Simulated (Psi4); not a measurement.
# HF/6-31G(d) (spherical functions) run of CH3BFNO (SMILES NC1(F)BO1), part 2 of 2

Psi4 1.11.

## Step 3: The doublet cation

Contents of ch3bfno.in:

```
memory 1600 MB

molecule mol {
  1 2
  N
  C 1 r2
  F 2 r3 1 a3
  B 2 r4 3 a4 1 d4
  O 4 r5 2 a5 3 d5
  H 1 r6 2 a6 3 d6
  H 1 r7 6 a7 2 d7
  H 4 r8 5 a8 2 d8

  r2 = 1.386838
  r3 = 1.372252
  a3 = 113.81735
  r4 = 1.510109
  a4 = 118.63327
  d4 = 172.80326
  r5 = 1.334943
  a5 = 61.48613
  d5 = 92.20994
  r6 = 1.009089
  a6 = 112.17406
  d6 = 84.90224
  r7 = 1.013371
  a7 = 110.34172
  d7 = 126.41103
  r8 = 1.182289
  a8 = 137.74032
  d8 = 178.17212
  symmetry c1
}

set {
  basis 6-31G*
  reference uhf
  puream true
  e_convergence 1e-09
  d_convergence 1e-08
  scf_type pk
  maxiter 100
}

e, wfn = gradient('hf', return_wfn=True)
oeprop(wfn, 'WIBERG_LOWDIN_INDICES', 'LOWDIN_CHARGES', 'QUADRUPOLE', title='HF')
```

The run is started by

```console
$ psi4 -n 1 ch3bfno.in ch3bfno.out
```

ch3bfno.out:

```text
Psi4 1.11 release

gradient() will perform analytic gradient computation.

   => Loading Basis Set <=

    Name: 6-31G*
    Role: ORBITAL
    Keyword: BASIS

         ---------------------------------------------------------
                                   SCF
                              UHF Reference
                        1 Threads,   1525 MiB Core
         ---------------------------------------------------------

  ==> Geometry <==

    Molecular point group: c1
    Full point group: C1

    Geometry (in Angstrom), charge = 1, multiplicity = 2:

       Center              X                  Y                   Z               Mass
    ------------   -----------------  -----------------  -----------------  -----------------
         N           -0.190203803471    -0.039287842021    -1.508718800103    14.003074004430
         C           -0.190203803471    -0.039287842021    -0.121880800103    12.000000000000
         F           -0.190203803471    -1.294675330189     0.432265215000    18.998403162730
         B           -0.356249413651     1.153752745569     0.788894805403    11.009305360000
         O            0.879446772439     0.737225582757     0.503180137297    15.994914619570
         H           -1.120965935498    -0.122319471086    -1.889570755696     1.007825032230
         H            0.414688199812    -0.753043129113    -1.898051354808     1.007825032230
         H           -0.866579941717     1.991123747105     1.449333930101     1.007825032230

  Running in c1 symmetry.

  Rotational constants: A =      0.27126  B =      0.19513  C =      0.14289 [cm^-1]
  Rotational constants: A =   8132.06313  B =   5849.82597  C =   4283.67988 [MHz]
  Nuclear repulsion =  167.411303475654478

  Charge       = 1
  Multiplicity = 2
  Electrons    = 37
  Nalpha       = 19
  Nbeta        = 18

  ==> Algorithm <==

  SCF Algorithm Type is PK.
  DIIS enabled.
  MOM disabled.
  Fractional occupation disabled.
  Guess Type is SAD.
  Energy threshold   = 1.00e-09
  Density threshold  = 1.00e-08
  Integral threshold = 1.00e-12

  ==> Primary Basis <==

  Basis Set: 6-31G*
    Blend: 6-31G*
    Number of shells: 36
    Number of basis functions: 76
    Number of Cartesian functions: 81
    Spherical Harmonics?: true
    Max angular momentum: 2

  ==> Integral Setup <==

  Using in-core PK algorithm.
   Calculation information:
      Number of atoms:                   8
      Number of AO shells:              36
      Number of primitives:             87
      Number of atomic orbitals:        81
      Number of basis functions:        76

      Integral cutoff                 1.00e-12
      Number of threads:                 1

  Performing in-core PK
  Using 8564402 doubles for integral storage.
  We computed 215156 shell quartets total.
  Whereas there are 222111 unique shell quartets.

  ==> DiskJK: Disk-Based J/K Matrices <==

    J tasked:                  Yes
    K tasked:                  Yes
    wK tasked:                  No
    Memory [MiB]:             1144
    Schwarz Cutoff:          1E-12

  Minimum eigenvalue in the overlap matrix is 3.9194822096E-03.
  Reciprocal condition number of the overlap matrix is 8.1032853818E-04.
    Using symmetric orthogonalization.

  ==> Pre-Iterations <==

  SCF Guess: Superposition of Atomic Densities via on-the-fly atomic UHF (no occupation information).

   -------------------------
    Irrep   Nso     Nmo
   -------------------------
     A         76      76
   -------------------------
    Total      76      76
   -------------------------

  ==> Iterations <==

                        Total Energy        Delta E     RMS |[F,P]|

   @UHF iter SAD:  -292.24483074148316   -2.92245e+02   0.00000e+00
   @UHF iter   1:  -292.49704534059657   -2.52215e-01   7.27902e-03 DIIS/ADIIS
   @UHF iter   2:  -292.59909570279274   -1.02050e-01   4.70630e-03 DIIS/ADIIS
   @UHF iter   3:  -292.64939925576078   -5.03036e-02   9.47821e-04 DIIS/ADIIS
   @UHF iter   4:  -292.65338381914563   -3.98456e-03   4.21230e-04 DIIS/ADIIS
   @UHF iter   5:  -292.65450941883279   -1.12560e-03   1.97871e-04 DIIS/ADIIS
   @UHF iter   6:  -292.65509488041369   -5.85462e-04   1.36233e-04 DIIS/ADIIS
   @UHF iter   7:  -292.65541716433501   -3.22284e-04   8.81131e-05 DIIS
   @UHF iter   8:  -292.65561163062949   -1.94466e-04   5.03923e-05 DIIS
   @UHF iter   9:  -292.65567518899297   -6.35584e-05   1.92122e-05 DIIS
   @UHF iter  10:  -292.65568286609050   -7.67710e-06   9.22131e-06 DIIS
   @UHF iter  11:  -292.65568450921194   -1.64312e-06   5.16959e-06 DIIS
   @UHF iter  12:  -292.65568515755211   -6.48340e-07   3.17580e-06 DIIS
   @UHF iter  13:  -292.65568552402641   -3.66474e-07   1.76230e-06 DIIS
   @UHF iter  14:  -292.65568563568115   -1.11655e-07   1.12168e-06 DIIS
   @UHF iter  15:  -292.65568567945792   -4.37768e-08   7.78285e-07 DIIS
   @UHF iter  16:  -292.65568569730925   -1.78513e-08   5.20047e-07 DIIS
   @UHF iter  17:  -292.65568570695797   -9.64872e-09   3.18109e-07 DIIS
   @UHF iter  18:  -292.65568571041410   -3.45614e-09   1.94431e-07 DIIS
   @UHF iter  19:  -292.65568571161447   -1.20036e-09   9.81229e-08 DIIS
   @UHF iter  20:  -292.65568571185389   -2.39424e-10   4.97283e-08 DIIS
   @UHF iter  21:  -292.65568571190585   -5.19549e-11   2.62860e-08 DIIS
   @UHF iter  22:  -292.65568571191915   -1.33014e-11   1.19291e-08 DIIS
   @UHF iter  23:  -292.65568571192205   -2.89901e-12   5.77446e-09 DIIS
  Energy and wave function converged.

  ==> Post-Iterations <==

   @Spin Contamination Metric:   1.944236236E-02
   @S^2 Expected:                7.500000000E-01
   @S^2 Observed:                7.694423624E-01
   @S   Expected:                5.000000000E-01
   @S   Observed:                5.000000000E-01

    Orbital Energies [Eh]
    ---------------------

    Alpha Occupied:

       1A    -26.573720     2A    -20.946424     3A    -15.811889
       4A    -11.730046     5A     -7.974579     6A     -1.891423
       7A     -1.761245     8A     -1.472063     9A     -1.203848
      10A     -1.069132    11A     -1.012810    12A     -1.000397
      13A     -0.951282    14A     -0.909132    15A     -0.894394
      16A     -0.852692    17A     -0.843448    18A     -0.775195
      19A     -0.683761

    Alpha Virtual:

      20A     -0.140670    21A     -0.028814    22A      0.022306
      23A      0.030579    24A      0.074774    25A      0.088573
      26A      0.145554    27A      0.217704    28A      0.269116
      29A      0.341494    30A      0.393995    31A      0.418537
      32A      0.480667    33A      0.534681    34A      0.564136
      35A      0.603588    36A      0.718847    37A      0.747964
      38A      0.825918    39A      0.846850    40A      0.881388
      41A      0.946349    42A      0.997077    43A      1.008495
      44A      1.041773    45A      1.128922    46A      1.205003
      47A      1.222792    48A      1.312956    49A      1.332477
      50A      1.375337    51A      1.400295    52A      1.451589
      53A      1.521823    54A      1.563063    55A      1.666895
      56A      1.749909    57A      1.817997    58A      1.826965
      59A      1.857135    60A      1.955248    61A      1.975520
      62A      2.031515    63A      2.111091    64A      2.142948
      65A      2.177427    66A      2.274773    67A      2.305272
      68A      2.382580    69A      2.437981    70A      2.509807
      71A      2.717933    72A      2.791606    73A      2.908043
      74A      2.921591    75A      2.945702    76A      3.139316

    Beta Occupied:

       1A    -26.569157     2A    -20.928388     3A    -15.812089
       4A    -11.719904     5A     -7.972897     6A     -1.876649
       7A     -1.710364     8A     -1.461504     9A     -1.119132
      10A     -1.017372    11A     -0.998977    12A     -0.971644
      13A     -0.908643    14A     -0.877297    15A     -0.863303
      16A     -0.837149    17A     -0.827600    18A     -0.681979

    Beta Virtual:

      19A     -0.316158    20A     -0.132515    21A      0.012448
      22A      0.030973    23A      0.055428    24A      0.097398
      25A      0.108036    26A      0.161156    27A      0.230737
      28A      0.274777    29A      0.345523    30A      0.396711
      31A      0.439248    32A      0.504930    33A      0.540501
      34A      0.571905    35A      0.646635    36A      0.725214
      37A      0.758848    38A      0.855121    39A      0.871474
      40A      0.888650    41A      0.951330    42A      1.001644
      43A      1.025556    44A      1.057294    45A      1.150270
      46A      1.210938    47A      1.230229    48A      1.331352
      49A      1.350658    50A      1.382166    51A      1.412578
      52A      1.462336    53A      1.531531    54A      1.582792
      55A      1.681172    56A      1.767384    57A      1.829849
      58A      1.840327    59A      1.866788    60A      1.964857
      61A      1.987420    62A      2.044488    63A      2.123074
      64A      2.153322    65A      2.189626    66A      2.289861
      67A      2.324649    68A      2.395118    69A      2.446841
      70A      2.515836    71A      2.731803    72A      2.798677
      73A      2.915638    74A      2.944461    75A      2.971355
      76A      3.145010

    Final Occupation by Irrep:
              A
    DOCC [    18 ]
    SOCC [     1 ]
    NA   [    19 ]
    NB   [    18 ]

  @UHF Final Energy:  -292.65568571192205

   => Energetics <=

    Nuclear Repulsion Energy =            167.4113034756544778
    One-Electron Energy =                -724.6224528367952189
    Two-Electron Energy =                 264.5554636492187228
    Total Energy =                       -292.6556857119220467

  UHF NO Occupations:
  HONO-2 :   17  A 1.9992923
  HONO-1 :   18  A 1.9923856
  HONO-0 :   19  A 1.0000000
  LUNO+0 :   20  A 0.0076144
  LUNO+1 :   21  A 0.0007077
  LUNO+2 :   22  A 0.0004747
  LUNO+3 :   23  A 0.0002942

Computation Completed

Properties will be evaluated at   0.000000,   0.000000,   0.000000 [a0]

Properties computed using the SCF density matrix

 Multipole Moments:

 ------------------------------------------------------------------------------------
     Multipole            Electronic (a.u.)      Nuclear  (a.u.)        Total (a.u.)
 ------------------------------------------------------------------------------------

 L = 1.  Multiply by 2.5417464519 to convert [e a0] to [Debye]
 Dipole X            :         -0.0802356           -0.9505592           -1.0307948
 Dipole Y            :         -0.2607615            1.1707035            0.9099420
 Dipole Z            :          3.2089762           -3.3453869           -0.1364107
 Magnitude           :                                                    1.3817164

 ------------------------------------------------------------------------------------

	total time  =          3 seconds =       0.05 minutes

         ------------------------------------------------------------
                                   SCF GRAD
         ------------------------------------------------------------

  ==> Geometry <==

    Molecular point group: c1
    Full point group: C1

    Geometry (in Angstrom), charge = 1, multiplicity = 2:

       Center              X                  Y                   Z               Mass
    ------------   -----------------  -----------------  -----------------  -----------------
         N           -0.190203803471    -0.039287842021    -1.508718800103    14.003074004430
         C           -0.190203803471    -0.039287842021    -0.121880800103    12.000000000000
         F           -0.190203803471    -1.294675330189     0.432265215000    18.998403162730
         B           -0.356249413651     1.153752745569     0.788894805403    11.009305360000
         O            0.879446772439     0.737225582757     0.503180137297    15.994914619570
         H           -1.120965935498    -0.122319471086    -1.889570755696     1.007825032230
         H            0.414688199812    -0.753043129113    -1.898051354808     1.007825032230
         H           -0.866579941717     1.991123747105     1.449333930101     1.007825032230

  Nuclear repulsion =  167.411303475654478

  ==> Basis Set <==

  Basis Set: 6-31G*
    Blend: 6-31G*
    Number of shells: 36
    Number of basis functions: 76
    Number of Cartesian functions: 81
    Spherical Harmonics?: true
    Max angular momentum: 2

  ==> DirectJKGrad: Integral-Direct SCF Gradients <==

    Gradient:                    1
    J tasked:                  Yes
    K tasked:                  Yes
    wK tasked:                  No
    Integrals threads:           1
    Schwarz Cutoff:          1E-12

  -Total Gradient:
     Atom            X                  Y                   Z
    ------   -----------------  -----------------  -----------------
       1        0.019296448039    -0.009543922579    -0.022852481814
       2       -0.053972529772     0.165773803119     0.078938812656
       3        0.009987045774    -0.067669049798     0.014719431126
       4       -0.048626678190    -0.084278423762    -0.069903196877
       5        0.061833890292    -0.010516046904    -0.007548197770
       6       -0.003334567142    -0.002876428299     0.003504976801
       7        0.003593399824    -0.001013090987    -0.006139041577
       8        0.011222991176     0.010123159213     0.009279697456

	total time  =          3 seconds =       0.05 minutes

Properties will be evaluated at   0.000000,   0.000000,   0.000000 [a0]

Properties computed using the HF density matrix

 Multipole Moments:

 ------------------------------------------------------------------------------------
     Multipole            Electronic (a.u.)      Nuclear  (a.u.)        Total (a.u.)
 ------------------------------------------------------------------------------------

 L = 1.  Multiply by 2.5417464519 to convert [e a0] to [Debye]
 Dipole X            :         -0.0802356           -0.9505592           -1.0307948
 Dipole Y            :         -0.2607615            1.1707035            0.9099420
 Dipole Z            :          3.2089762           -3.3453869           -0.1364107
 Magnitude           :                                                    1.3817164

 L = 2.  Multiply by 1.3450342976 to convert [e a0^2] to [Debye ang]
 Quadrupole XX       :        -51.7220248           34.9870708          -16.7349540
 Quadrupole XY       :        -14.6521194           12.6575363           -1.9945831
 Quadrupole XZ       :        -12.6476043           12.9197590            0.2721548
 Quadrupole YY       :       -125.1442629          109.4748244          -15.6694385
 Quadrupole YZ       :        -21.3383517           26.6819882            5.3436366
 Quadrupole ZZ       :       -127.9359361          114.6860967          -13.2498395
 Traceless XX        :         49.8787165          -51.3955932           -1.5168767
 Traceless YY        :        -23.5435216           23.0921605           -0.4513612
 Traceless ZZ        :        -26.3351948           28.3034327            1.9682379

 ------------------------------------------------------------------------------------
  Lowdin Charges: (a.u.)
   Center  Symbol    Alpha    Beta     Spin     Total
       1     N     3.70829  3.70473  0.00356 -0.41302
       2     C     2.96223  2.61667  0.34555  0.42110
       3     F     4.57822  4.51869  0.05953 -0.09691
       4     B     2.46775  2.30418  0.16356  0.22807
       5     O     4.14614  3.77130  0.37485  0.08256
       6     H     0.34947  0.34128  0.00819  0.30925
       7     H     0.35019  0.33207  0.01813  0.31774
       8     H     0.43771  0.41108  0.02663  0.15121

  Total alpha = 19.00000, Total beta = 18.00000, Total charge =  1.00000

  Wiberg Bond Indices using Orthogonal Lowdin Orbitals:

  Total Bond Index:
  Irrep: 1 Size: 8 x 8

                 1                   2                   3                   4                   5

    1     0.00000000000000     1.36163420414849     0.07634144588520     0.05980669937655     0.06238051470647
    2     1.36163420414849     0.00000000000000     1.25591158302323     0.78125539953921     0.98601159586631
    3     0.07634144588520     1.25591158302323     0.00000000000000     0.06470086630597     0.07721488607132
    4     0.05980669937655     0.78125539953921     0.06470086630597     0.00000000000000     1.60188081104856
    5     0.06238051470647     0.98601159586631     0.07721488607132     1.60188081104856     0.00000000000000
    6     0.85479015739900     0.04412309255393     0.00313853046889     0.00353850973750     0.00878765534541
    7     0.84957641079088     0.04305465390283     0.00578917543326     0.00770697005570     0.00503583492328
    8     0.00143341837622     0.03121452824571     0.00148409595918     0.93082016697861     0.02013730995114

                 6                   7                   8

    1     0.85479015739900     0.84957641079088     0.00143341837622
    2     0.04412309255393     0.04305465390283     0.03121452824571
    3     0.00313853046889     0.00578917543326     0.00148409595918
    4     0.00353850973750     0.00770697005570     0.93082016697861
    5     0.00878765534541     0.00503583492328     0.02013730995114
    6     0.00000000000000     0.00869526470554     0.00032237270674
    7     0.00869526470554     0.00000000000000     0.00038366055356
    8     0.00032237270674     0.00038366055356     0.00000000000000

  Alpha Contribution:
  Irrep: 1 Size: 8 x 8

                 1                   2                   3                   4                   5

    1     0.00000000000000     0.67485236344075     0.03591734036200     0.03054628939951     0.03096958093927
    2     0.67485236344075     0.00000000000000     0.59310956943092     0.51173084921834     0.49396961459077
    3     0.03591734036200     0.59310956943092     0.00000000000000     0.03159472739142     0.03209501073685
    4     0.03054628939951     0.51173084921834     0.03159472739142     0.00000000000000     0.75042633589923
    5     0.03096958093927     0.49396961459077     0.03209501073685     0.75042633589923     0.00000000000000
    6     0.43270989412063     0.01985287648190     0.00084430256433     0.00159362181081     0.00535644974748
    7     0.43362458080094     0.01821342590290     0.00255245114098     0.00622342469953     0.00123204726947
    8     0.00074986289304     0.01480126657919     0.00055123959520     0.47309452017936     0.00810995217691

                 6                   7                   8

    1     0.43270989412063     0.43362458080094     0.00074986289304
    2     0.01985287648190     0.01821342590290     0.01480126657919
    3     0.00084430256433     0.00255245114098     0.00055123959520
    4     0.00159362181081     0.00622342469953     0.47309452017936
    5     0.00535644974748     0.00123204726947     0.00810995217691
    6     0.00000000000000     0.00420829823948     0.00025342190367
    7     0.00420829823948     0.00000000000000     0.00008564963591
    8     0.00025342190367     0.00008564963591     0.00000000000000

  Beta Contribution:
  Irrep: 1 Size: 8 x 8

                 1                   2                   3                   4                   5

    1     0.00000000000000     0.68678184070773     0.04042410552320     0.02926040997705     0.03141093376720
    2     0.68678184070773     0.00000000000000     0.66280201359231     0.26952455032087     0.49204198127555
    3     0.04042410552320     0.66280201359231     0.00000000000000     0.03310613891455     0.04511987533448
    4     0.02926040997705     0.26952455032087     0.03310613891455     0.00000000000000     0.85145447514933
    5     0.03141093376720     0.49204198127555     0.04511987533448     0.85145447514933     0.00000000000000
    6     0.42208026327837     0.02427021607203     0.00229422790456     0.00194488792668     0.00343120559794
    7     0.41595182998994     0.02484122799994     0.00323672429228     0.00148354535617     0.00380378765380
    8     0.00068355548317     0.01641326166652     0.00093285636398     0.45772564679925     0.01202735777423

                 6                   7                   8

    1     0.42208026327837     0.41595182998994     0.00068355548317
    2     0.02427021607203     0.02484122799994     0.01641326166652
    3     0.00229422790456     0.00323672429228     0.00093285636398
    4     0.00194488792668     0.00148354535617     0.45772564679925
    5     0.00343120559794     0.00380378765380     0.01202735777423
    6     0.00000000000000     0.00448696646606     0.00006895080307
    7     0.00448696646606     0.00000000000000     0.00029801091765
    8     0.00006895080307     0.00029801091765     0.00000000000000

  Atomic Valences:

 #  #
 Irrep: 1
      1:    3.265962850682807
      2:    4.503205057279713
      3:    1.484580583147066
      4:    3.449709423042099
      5:    2.761448607912496
      6:    0.923395582917011
      7:    0.920241970365056
      8:    0.985795552771153

    Psi4 run time: 0:00:05.59
```

It took 6.9 s on 1 thread of Intel Xeon Platinum 8259CL at 2.50GHz (Skylake/Cascade Lake), shared host; peak memory 0.25 GiB.

## Step 4: Outcome

The summary covers parts 1 to 2.

Level: HF/6-31G* (spherical functions).

| quantity | value |
| --- | --- |
| singlet CH3BFNO: total energy | -293.02463 Eh |
| singlet CH3BFNO: dipole moment | 2.41 D |
| singlet CH3BFNO: HOMO energy | -11.49 eV |
| singlet CH3BFNO: LUMO energy | 3.64 eV |
| singlet CH3BFNO: HOMO–LUMO gap | 15.13 eV |
| singlet CH3BFNO: largest force on an atom | 1.268 eV/Å |
| doublet cation: total energy | -292.65569 Eh |
| doublet cation: HOMO energy (highest over α and β) | -18.56 eV |
| doublet cation: LUMO energy (lowest over α and β) | -8.60 eV |
| doublet cation: ⟨S²⟩ | 0.769 |
| doublet cation: largest force on an atom | 9.841 eV/Å |
| vertical ionisation energy (to the doublet cation) | 10.039 eV |

In words: Removing an electron at fixed nuclei costs 10.04 eV (969 kJ/mol). The largest force (singlet CH3BFNO) is 1.27 eV/Å: the shape isn't a stationary point for this species at this level. −ε(HOMO) before ionisation, 11.49 eV, is 1.45 eV above this ionisation energy.
